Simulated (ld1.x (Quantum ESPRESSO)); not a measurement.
**A TM potential for Cs, from input to tests**

Task: generate the file, and judge it by its errors in other configurations, its logarithmic derivatives, its ghosts and its cutoff.

Program: ld1.x (Quantum ESPRESSO) 7.5. Reference atom: PBE, scalar-relativistic, spherical and spin-unpolarised. All values are calculated.

## 1. Settings

The settings as typed:

* element: caesium (Cs, Z = 55)
* type: norm-conserving Troullier–Martins (Kleinman–Bylander form)
* frozen core: [Xe]
* valence charge: 1
* reference configuration: 5d0 6s0.75 6p0 (charge +0.25)
* partial waves: 6s (bound): rc 3.70 bohr; 6p (bound, empty): rc 3.45 bohr; 5d (bound, empty): rc 4.20 bohr
* local potential: all-electron potential smoothed inside 2.70 bohr (lloc = -1)
* core correction: Bessel-smoothed model core, default radius (core density twice the valence density)

## 2. The generation run

File Cs.in:

```
 &input
   title='Cs', zed=55., rel=1, dft='PBE', iswitch=3,
   config='[Xe] 5d0 6s0.75 6p0',
   nld=3, rlderiv=4.55, eminld=-2.0, emaxld=5.0, deld=0.02
 /
 &inputp
   pseudotype=2, tm=.true., lloc=-1, rcloc=2.70,
   nlcc=.true., new_core_ps=.true.,
   file_pseudopw='Cs.UPF', file_wfcaegen='ae.wfc', file_wfcncgen='nc.wfc', file_beta='beta', file_chi='chi'
 /
3
6S  1  0   0.75   0.00  3.70  3.70  0.0
6P  2  1   0.00   0.00  3.45  3.45  0.0
5D  3  2   0.00   0.00  4.20  4.20  0.0
 &test
   configts(1)='5d0 6s0.75 6p0'
 /
```

Started as:

```bash
$ ld1.x < Cs.in > Cs.out
```

Output in Cs.out (without the banner and most projector matrices):

```text
     Program LD1 v.7.5
     --------------------------- All-electron run ----------------------------

     Cs
     scalar relativistic calculation

     atomic number is 55.00
     dft =PBE   lsd =0 sic =0 latt =0  beta=0.20 tr2=1.0E-14
     Exchange-correlation= PBE
                           (   1   4   3   4   0   0   0)
     mesh =1251 r(mesh) = 101.25750 a.u. xmin = -7.00 dx = 0.01250
     1 Ry =  13.60569312 eV, c = 137.03599908

     n l     nl                  e(Ry)          e(Ha)          e(eV)
     1 0     1S 1( 2.00)     -2631.3494     -1315.6747    -35801.3321
     2 0     2S 1( 2.00)      -412.8254      -206.4127     -5616.7756
     2 1     2P 1( 6.00)      -370.3200      -185.1600     -5038.4596
     3 0     3S 1( 2.00)       -85.8924       -42.9462     -1168.6258
     3 1     3P 1( 6.00)       -72.2158       -36.1079      -982.5455
     4 0     4S 1( 2.00)       -16.2773        -8.1387      -221.4643
     4 1     4P 1( 6.00)       -11.9055        -5.9528      -161.9828
     3 2     3D 1(10.00)       -52.1476       -26.0738      -709.5044
     5 0     5S 1( 2.00)        -2.0504        -1.0252       -27.8976
     5 1     5P 1( 6.00)        -1.0787        -0.5394       -14.6765
     4 2     4D 1(10.00)        -5.5433        -2.7716       -75.4199
     5 2     5D 1( 0.00)        -0.0922        -0.0461        -1.2540
     6 0     6S 1( 0.75)        -0.2155        -0.1078        -2.9324
     6 1     6P 1( 0.00)        -0.1037        -0.0519        -1.4112

     final scf error:  5.6E-15 reached in  24 iterations

     Etot =  -15573.821583 Ry,   -7786.910791 Ha, -211892.637204 eV

     Ekin =   16409.297424 Ry,    8204.648712 Ha,  223259.865119 eV
     Encl =  -37683.383555 Ry,  -18841.691777 Ha, -512708.552479 eV
     Eh   =    6084.206243 Ry,    3042.103121 Ha,   82779.843035 eV
     Exc  =    -383.941695 Ry,    -191.970848 Ha,   -5223.792879 eV

     normalization and overlap integrals

     s(1S/1S) =  1.000000  <r> =   0.0261  <r2> =    0.0009  r(max) =   0.0169
     s(2S/2S) =  1.000000  <r> =   0.1121  <r2> =    0.0148  r(max) =   0.0947
     s(2P/2P) =  1.000000  <r> =   0.0982  <r2> =    0.0118  r(max) =   0.0765
     s(3S/3S) =  1.000000  <r> =   0.2990  <r2> =    0.1022  r(max) =   0.2739
     s(3P/3P) =  1.000000  <r> =   0.2970  <r2> =    0.1023  r(max) =   0.2672
     s(4S/4S) =  1.000000  <r> =   0.6947  <r2> =    0.5447  r(max) =   0.6409
     s(4P/4P) =  1.000000  <r> =   0.7394  <r2> =    0.6221  r(max) =   0.6738
     s(3D/3D) =  1.000000  <r> =   0.2736  <r2> =    0.0884  r(max) =   0.2215
     s(5S/5S) =  1.000000  <r> =   1.7409  <r2> =    3.4172  r(max) =   1.5375
     s(5P/5P) =  1.000000  <r> =   2.0847  <r2> =    4.9625  r(max) =   1.7863
     s(4D/4D) =  1.000000  <r> =   0.8366  <r2> =    0.8151  r(max) =   0.7172
     s(5D/5D) =  1.000000  <r> =   5.1096  <r2> =   33.0255  r(max) =   3.1746
     s(6S/6S) =  1.000000  <r> =   5.4355  <r2> =   33.5836  r(max) =   4.6189
     s(6P/6P) =  1.000000  <r> =   7.4914  <r2> =   63.7629  r(max) =   6.3134

     ------------------------ End of All-electron run ------------------------

     --------------------- Generating NC pseudopotential ---------------------

      Generating local potential from pseudized AE potential:
      Matching radius rcloc =   2.7000

      Local pseudo, rcloc= 2.698 Estimated cut-off energy=     3.42 Ry

      Computing core charge for nlcc:

       r > 3.88 : true rho core
      Core charge pseudized with two Bessel functions
      Integrated core pseudo-charge :   4.58

      Wfc   6S  rcut= 3.735  Using Troullier-Martins method

      Wfc   6P  rcut= 3.465  Using Troullier-Martins method

      Wfc   5D  rcut= 4.232  Using Troullier-Martins method

     ------------------- End of pseudopotential generation -------------------

     [... the all-electron block is printed once more ...]


     Computing logarithmic derivative in   4.53324
     Computing logarithmic derivative in   4.53324
     Computing the partial wave expansion
     R is outside the sphere for l=    0 j= 0.00
     R is outside the sphere for l=    1 j= 0.00
     R is outside the sphere for l=    2 j= 0.00

     ---------------------- Testing the pseudopotential ----------------------

     Cs
     scalar relativistic calculation

     atomic number is 55.00   valence charge is  1.00
     dft =PBE   lsd =0 sic =0 latt =0  beta=0.20 tr2=1.0E-14
     mesh =1251 r(mesh) = 101.25750 xmin = -7.00 dx = 0.01250

     n l     nl             e AE (Ry)        e PS (Ry)    De AE-PS (Ry)
     3 2     5D   1( 0.00)       -0.09217       -0.09217       -0.00000
     1 0     6S   1( 0.75)       -0.21553       -0.21553       -0.00000
     2 1     6P   1( 0.00)       -0.10372       -0.10372       -0.00000

     eps = 2.2E-17  iter =  3

     Etot =  -15573.821583 Ry,   -7786.910791 Ha, -211892.637204 eV
     Etotps =    -2.871785 Ry,      -1.435892 Ha,     -39.072623 eV

     Ekin =       0.068048 Ry,       0.034024 Ha,       0.925838 eV
     Encl =      -0.344559 Ry,      -0.172279 Ha,      -4.687963 eV
     Ehrt =       0.093177 Ry,       0.046588 Ha,       1.267736 eV
     Ecxc =      -2.799951 Ry,      -1.399976 Ha,     -38.095274 eV
     (Ecc =      -2.633042 Ry,      -1.316521 Ha,     -35.824359 eV)
     Epseu=       0.111500 Ry,       0.055750 Ha,       1.517039 eV

     ---------------------- End of pseudopotential test ----------------------
```

Run time: 1.3 s. Hardware: 1 thread of Neoverse-V1, shared host. This counts the later configuration tests of the new file too.

Partial waves on a coarse radial grid (AE all-electron, PS pseudo):

```tsv
r (bohr)	6p AE	6p PS	5d AE	5d PS
0.210	-0.0592	0.0229	0.0900	0.0010
0.420	0.0495	0.0789	-0.0837	0.0081
0.630	0.0853	0.1368	-0.1590	0.0258
0.840	0.0149	0.1668	-0.1055	0.0568
1.050	-0.0710	0.1594	-0.0028	0.1007
1.260	-0.1312	0.1278	0.1031	0.1544
1.470	-0.1587	0.0918	0.1949	0.2129
1.680	-0.1583	0.0638	0.2684	0.2705
1.890	-0.1374	0.0465	0.3242	0.3221
2.100	-0.1033	0.0383	0.3647	0.3641
2.310	-0.0614	0.0373	0.3929	0.3951
2.520	-0.0159	0.0435	0.4114	0.4157
2.730	0.0303	0.0585	0.4228	0.4274
2.940	0.0756	0.0842	0.4287	0.4326
3.150	0.1187	0.1198	0.4308	0.4333
3.360	0.1590	0.1590	0.4301	0.4313
3.570	0.1961	0.1961	0.4273	0.4277
3.780	0.2300	0.2300	0.4229	0.4230
3.990	0.2605	0.2605	0.4174	0.4174
4.200	0.2876	0.2876	0.4110	0.4110
4.410	0.3116	0.3116	0.4039	0.4039
4.620	0.3326	0.3326	0.3963	0.3963
4.830	0.3507	0.3507	0.3884	0.3884
5.040	0.3660	0.3660	0.3801	0.3801
5.250	0.3787	0.3787	0.3715	0.3715
5.460	0.3888	0.3888	0.3626	0.3626
```

## 3. Configuration tests

File Cs.test.in:

```
 &input
   title='Cs', zed=55., rel=1, dft='PBE', iswitch=2,
   config='[Xe] 5d0 6s0.75 6p0'
 /
 &test
   file_pseudo='Cs.UPF', nconf=6,
   configts(1)='5d0 6s0.75 6p0',
   configts(2)='5d0 6s1 6p0',
   configts(3)='5d0 6s0.5 6p0',
   configts(4)='5d0 6s0 6p1',
   configts(5)='5d0.5 6s0.5 6p0',
   configts(6)='5d1 6s0 6p0'
 /
```

Started as:

```bash
$ ld1.x < Cs.test.in > Cs.test.out
```

Cs.test.out, the pseudopotential blocks:

```text
     ---------------------- Testing the pseudopotential ----------------------

     Cs
     scalar relativistic calculation

     atomic number is 55.00   valence charge is  1.00
     dft =PBE   lsd =0 sic =0 latt =0  beta=0.20 tr2=1.0E-14
     mesh =1251 r(mesh) = 101.25750 xmin = -7.00 dx = 0.01250

     n l     nl             e AE (Ry)        e PS (Ry)    De AE-PS (Ry)
     3 2     5D   1( 0.00)       -0.09217       -0.09217       -0.00000
     1 0     6S   1( 0.75)       -0.21553       -0.21553        0.00000
     2 1     6P   1( 0.00)       -0.10372       -0.10372       -0.00000

     eps = 9.1E-15  iter =  2

     Etot =  -15573.821583 Ry,   -7786.910791 Ha, -211892.637204 eV
     Etotps =    -2.871785 Ry,      -1.435892 Ha,     -39.072624 eV

     Ekin =       0.068048 Ry,       0.034024 Ha,       0.925838 eV
     Encl =      -0.344559 Ry,      -0.172279 Ha,      -4.687963 eV
     Ehrt =       0.093177 Ry,       0.046588 Ha,       1.267736 eV
     Ecxc =      -2.799951 Ry,      -1.399976 Ha,     -38.095274 eV
     (Ecc =      -2.633042 Ry,      -1.316521 Ha,     -35.824359 eV)
     Epseu=       0.111500 Ry,       0.055750 Ha,       1.517039 eV

     ---------------------- End of pseudopotential test ----------------------

     ---------------------- Testing the pseudopotential ----------------------

     Cs
     scalar relativistic calculation

     atomic number is 55.00   valence charge is  1.00
     dft =PBE   lsd =0 sic =0 latt =0  beta=0.20 tr2=1.0E-14
     mesh =1251 r(mesh) = 101.25750 xmin = -7.00 dx = 0.01250

     n l     nl             e AE (Ry)        e PS (Ry)    De AE-PS (Ry)
     3 2     5D   1( 0.00)       -0.02820       -0.02801       -0.00019
     1 0     6S   1( 1.00)       -0.15333       -0.15324       -0.00009
     2 1     6P   1( 0.00)       -0.05427       -0.05419       -0.00008

     eps = 5.6E-15  iter =  6

     Etot =  -15573.867606 Ry,   -7786.933803 Ha, -211893.263388 eV
     Etotps =    -2.917797 Ry,      -1.458898 Ha,     -39.698649 eV
     dEtot_ae =      -0.046024 Ry
     dEtot_ps =      -0.046012 Ry,   Delta E=      -0.000012 Ry

     Ekin =       0.081768 Ry,       0.040884 Ha,       1.112504 eV
     Encl =      -0.437331 Ry,      -0.218665 Ha,      -5.950188 eV
     Ehrt =       0.158305 Ry,       0.079152 Ha,       2.153845 eV
     Ecxc =      -2.848543 Ry,      -1.424272 Ha,     -38.756408 eV
     (Ecc =      -2.633042 Ry,      -1.316521 Ha,     -35.824359 eV)
     Epseu=       0.128005 Ry,       0.064003 Ha,       1.741599 eV

     ---------------------- End of pseudopotential test ----------------------

     ---------------------- Testing the pseudopotential ----------------------

     Cs
     scalar relativistic calculation

     atomic number is 55.00   valence charge is  1.00
     dft =PBE   lsd =0 sic =0 latt =0  beta=0.20 tr2=1.0E-14
     mesh =1251 r(mesh) = 101.25750 xmin = -7.00 dx = 0.01250

     n l     nl             e AE (Ry)        e PS (Ry)    De AE-PS (Ry)
     3 2     5D   1( 0.00)       -0.16437       -0.16509        0.00072
     1 0     6S   1( 0.50)       -0.28179       -0.28216        0.00037
     2 1     6P   1( 0.00)       -0.15685       -0.15691        0.00006

     eps = 1.8E-15  iter =  6

     Etot =  -15573.759516 Ry,   -7786.879758 Ha, -211891.792741 eV
     Etotps =    -2.809673 Ry,      -1.404837 Ha,     -38.227551 eV
     dEtot_ae =       0.062067 Ry
     dEtot_ps =       0.062112 Ry,   Delta E=      -0.000045 Ry

     Ekin =       0.049961 Ry,       0.024981 Ha,       0.679760 eV
     Encl =      -0.240795 Ry,      -0.120398 Ha,      -3.276184 eV
     Ehrt =       0.043203 Ry,       0.021601 Ha,       0.587804 eV
     Ecxc =      -2.747758 Ry,      -1.373879 Ha,     -37.385154 eV
     (Ecc =      -2.633042 Ry,      -1.316521 Ha,     -35.824359 eV)
     Epseu=       0.085716 Ry,       0.042858 Ha,       1.166223 eV

     ---------------------- End of pseudopotential test ----------------------

     ---------------------- Testing the pseudopotential ----------------------

     Cs
     scalar relativistic calculation

     atomic number is 55.00   valence charge is  1.00
     dft =PBE   lsd =0 sic =0 latt =0  beta=0.20 tr2=1.0E-14
     mesh =1251 r(mesh) = 101.25750 xmin = -7.00 dx = 0.01250

     n l     nl             e AE (Ry)        e PS (Ry)    De AE-PS (Ry)
     3 2     5D   1( 0.00)       -0.08136       -0.08254        0.00117
     1 0     6S   1( 0.00)       -0.19841       -0.19916        0.00075
     2 1     6P   1( 1.00)       -0.09521       -0.09538        0.00017

     eps = 8.4E-16  iter =  9

     Etot =  -15573.766826 Ry,   -7786.883413 Ha, -211891.892202 eV
     Etotps =    -2.816822 Ry,      -1.408411 Ha,     -38.324809 eV
     dEtot_ae =       0.054757 Ry
     dEtot_ps =       0.054963 Ry,   Delta E=      -0.000207 Ry

     Ekin =       0.199530 Ry,       0.099765 Ha,       2.714750 eV
     Encl =      -0.360633 Ry,      -0.180316 Ha,      -4.906656 eV
     Ehrt =       0.116463 Ry,       0.058232 Ha,       1.584561 eV
     Ecxc =      -2.777689 Ry,      -1.388845 Ha,     -37.792391 eV
     (Ecc =      -2.633042 Ry,      -1.316521 Ha,     -35.824359 eV)
     Epseu=       0.005507 Ry,       0.002753 Ha,       0.074926 eV

     ---------------------- End of pseudopotential test ----------------------

     ---------------------- Testing the pseudopotential ----------------------

     Cs
     scalar relativistic calculation

     atomic number is 55.00   valence charge is  1.00
     dft =PBE   lsd =0 sic =0 latt =0  beta=0.20 tr2=1.0E-14
     mesh =1251 r(mesh) = 101.25750 xmin = -7.00 dx = 0.01250

     n l     nl             e AE (Ry)        e PS (Ry)    De AE-PS (Ry)
     3 2     5D   1( 0.50)       -0.03437       -0.03424       -0.00013
     1 0     6S   1( 0.50)       -0.15736       -0.15760        0.00024
     2 1     6P   1( 0.00)       -0.06101       -0.06118        0.00017

     eps = 3.1E-15  iter =  9

     Etot =  -15573.805662 Ry,   -7786.902831 Ha, -211892.420588 eV
     Etotps =    -2.855685 Ry,      -1.427843 Ha,     -38.853577 eV
     dEtot_ae =       0.015921 Ry
     dEtot_ps =       0.016100 Ry,   Delta E=      -0.000179 Ry

     Ekin =       0.253252 Ry,       0.126626 Ha,       3.445666 eV
     Encl =      -0.471473 Ry,      -0.235737 Ha,      -6.414720 eV
     Ehrt =       0.148069 Ry,       0.074035 Ha,       2.014584 eV
     Ecxc =      -2.858550 Ry,      -1.429275 Ha,     -38.892553 eV
     (Ecc =      -2.633042 Ry,      -1.316521 Ha,     -35.824359 eV)
     Epseu=       0.073017 Ry,       0.036509 Ha,       0.993447 eV

     ---------------------- End of pseudopotential test ----------------------

     ---------------------- Testing the pseudopotential ----------------------

     Cs
     scalar relativistic calculation

     atomic number is 55.00   valence charge is  1.00
     dft =PBE   lsd =0 sic =0 latt =0  beta=0.20 tr2=1.0E-14
     mesh =1251 r(mesh) = 101.25750 xmin = -7.00 dx = 0.01250

     n l     nl             e AE (Ry)        e PS (Ry)    De AE-PS (Ry)
     3 2     5D   1( 1.00)       -0.04236       -0.04261        0.00025
     1 0     6S   1( 0.00)       -0.16297       -0.16374        0.00077
     2 1     6P   1( 0.00)       -0.06929       -0.06989        0.00061

     eps = 5.8E-15  iter = 13

     Etot =  -15573.744747 Ry,   -7786.872374 Ha, -211891.591804 eV
     Etotps =    -2.794508 Ry,      -1.397254 Ha,     -38.021225 eV
     dEtot_ae =       0.076835 Ry
     dEtot_ps =       0.077276 Ry,   Delta E=      -0.000441 Ry

     Ekin =       0.413519 Ry,       0.206759 Ha,       5.626208 eV
     Encl =      -0.496388 Ry,      -0.248194 Ha,      -6.753697 eV
     Ehrt =       0.137080 Ry,       0.068540 Ha,       1.865074 eV
     Ecxc =      -2.866484 Ry,      -1.433242 Ha,     -39.000501 eV
     (Ecc =      -2.633042 Ry,      -1.316521 Ha,     -35.824359 eV)
     Epseu=       0.017764 Ry,       0.008882 Ha,       0.241692 eV

     ---------------------- End of pseudopotential test ----------------------
```

The tests as a table, with energies relative to 5d0 6s0.75 6p0.

```csv
valence configuration,charge,ΔE all-electron (eV),error AE − PS (meV)
5d0 6s1 6p0,0,-0.626,-0.2
5d0 6s0.5 6p0,+0.5,0.844,-0.6
5d0 6s0 6p1,0,0.745,-2.8
5d0.5 6s0.5 6p0,0,0.217,-2.4
5d1 6s0 6p0,0,1.045,-6.0
```

## 4. Logarithmic derivatives

Taken from the files of the generation run. The phase is arctan(r·u′/u) with u = r·R, unwrapped, with energies in Ry. A pole is an energy at which the radial function vanishes at the test radius. The pseudo phase is shifted by a multiple of π to meet the all-electron one at the reference energy. Levels narrower than the energy grid can be missing from the poles. The last column is the largest difference on the grid between −1 and +1 Ry.

| channel | radius (bohr) | reference (Ry) | poles AE | poles PS | window around the reference with phases within 0.05 rad (Ry) | largest difference near zero (rad) |
| --- | --- | --- | --- | --- | --- | --- |
| s | 4.53 | -0.22 | 0.63, 3.76 | 0.52, 1.94 | below 0.6 | 0.115 |
| p | 4.53 | -0.10 | -1.05, 1.22, 4.51 | -0.36, 1.66 | -0.3 to 0.1 | 3.072 |
| d | 4.53 | -0.09 | 0.22, 2.37 | 0.22, 2.40 | below 1.1 | 0.011 |

Phases (rad) along the scan:

```tsv
E (Ry)	p AE	p PS	d AE	d PS
-2.00	1.398	1.402	1.411	1.411
-1.52	1.357	1.372	1.385	1.385
-1.04	-1.612	1.321	1.340	1.340
-0.56	-1.867	1.192	1.226	1.226
-0.08	-2.224	-2.223	-0.526	-0.526
0.40	-4.189	-4.015	-1.693	-1.692
0.88	-4.620	-4.540	-2.115	-2.104
1.36	-4.742	-4.668	-4.247	-4.226
1.84	-4.841	-4.735	-4.602	-4.597
2.32	-5.052	-4.791	-4.704	-4.700
2.80	-6.947	-4.865	-4.776	-4.770
3.28	-7.661	-5.045	-4.872	-4.862
3.76	-7.777	-6.580	-5.248	-5.193
4.24	-7.831	-7.612	-7.450	-7.439
4.72	-7.870	-7.753	-7.723	-7.729
```

## 5. Plane-wave convergence, by spherical Bessel functions

A separate test, outside the generator: the pseudo-atom's Hamiltonian at the reference potential is diagonalised in spherical Bessel functions j_l(qr) that vanish at 20 bohr, with q² up to the cutoff.

All-electron valence levels (Ry): 6s -0.2155, 6p -0.1037, 5d -0.0922. The lowest levels of each channel (Ry) by cutoff; the last column sums, over occupied levels, occupation times the distance from the level at 400 Ry. A positive value at high cutoff is not a bound level.

```tsv
cutoff (Ry)	s #1	s #2	p #1	p #2	d #1	f #1	Σ f·Δε (mRy)
6	-1.8830	-0.2152	-0.1222	0.0077	-0.0884	0.0408	0.2
8	-2.0498	-0.2153	-0.1315	-0.0004	-0.0919	0.0408	0.1
10	-2.0818	-0.2154	-0.1495	-0.0190	-0.0921	0.0408	0.1
400	-2.1043	-0.2155	-0.3786	-0.1035	-0.0921	0.0408	0.0
```

The sum stays within 10 mRy from 6 Ry or less and within 1 mRy from 6 Ry or less. The sum leaves out empty levels, which can need more. Ghost test: ghost states, bound below the all-electron valence or empty levels of the same l: s at -28.6 eV, p at -5.2 eV.

## 6. Outcome

```
                                                quantity                          value
               cutoffs for 10 and 1 mRy, occupied levels  6 Ry or less and 6 Ry or less
                                            bound ghosts  s at -28.63 eV, p at -5.15 eV
                            largest test error (AE − PS)      -6.0 meV, for 5d1 6s0 6p0
largest phase difference near zero energy, channels read                      3.072 rad
```

A bound ghost (s, p) makes it unfit for use: electrons can fall into a state that the atom doesn't have. Close by lies the frozen 5s level (-27.9 eV). The worst unpolarised test, 5d1 6s0 6p0, is off by 6.0 meV on 1.0 eV; by total energies transferability rates as good. Atomic tests can pass in spite of a ghost, since they solve only for the levels asked. By its cutoff, 6 Ry or less for the looser tolerance, it is soft on the atom at that tolerance. That counts occupied waves only; other projectors can need more. Of the channels read, p scatters worst near zero energy, by up to 3.07 rad. A step near π is an extra or missing state, not a misfit of shape. In the s channel the atom's pole at 3.76 Ry sits lower, at 1.94 Ry, in the pseudo curve. The pseudo curves have a pole with no partner nearby in the atom's: p at -0.36 Ry.
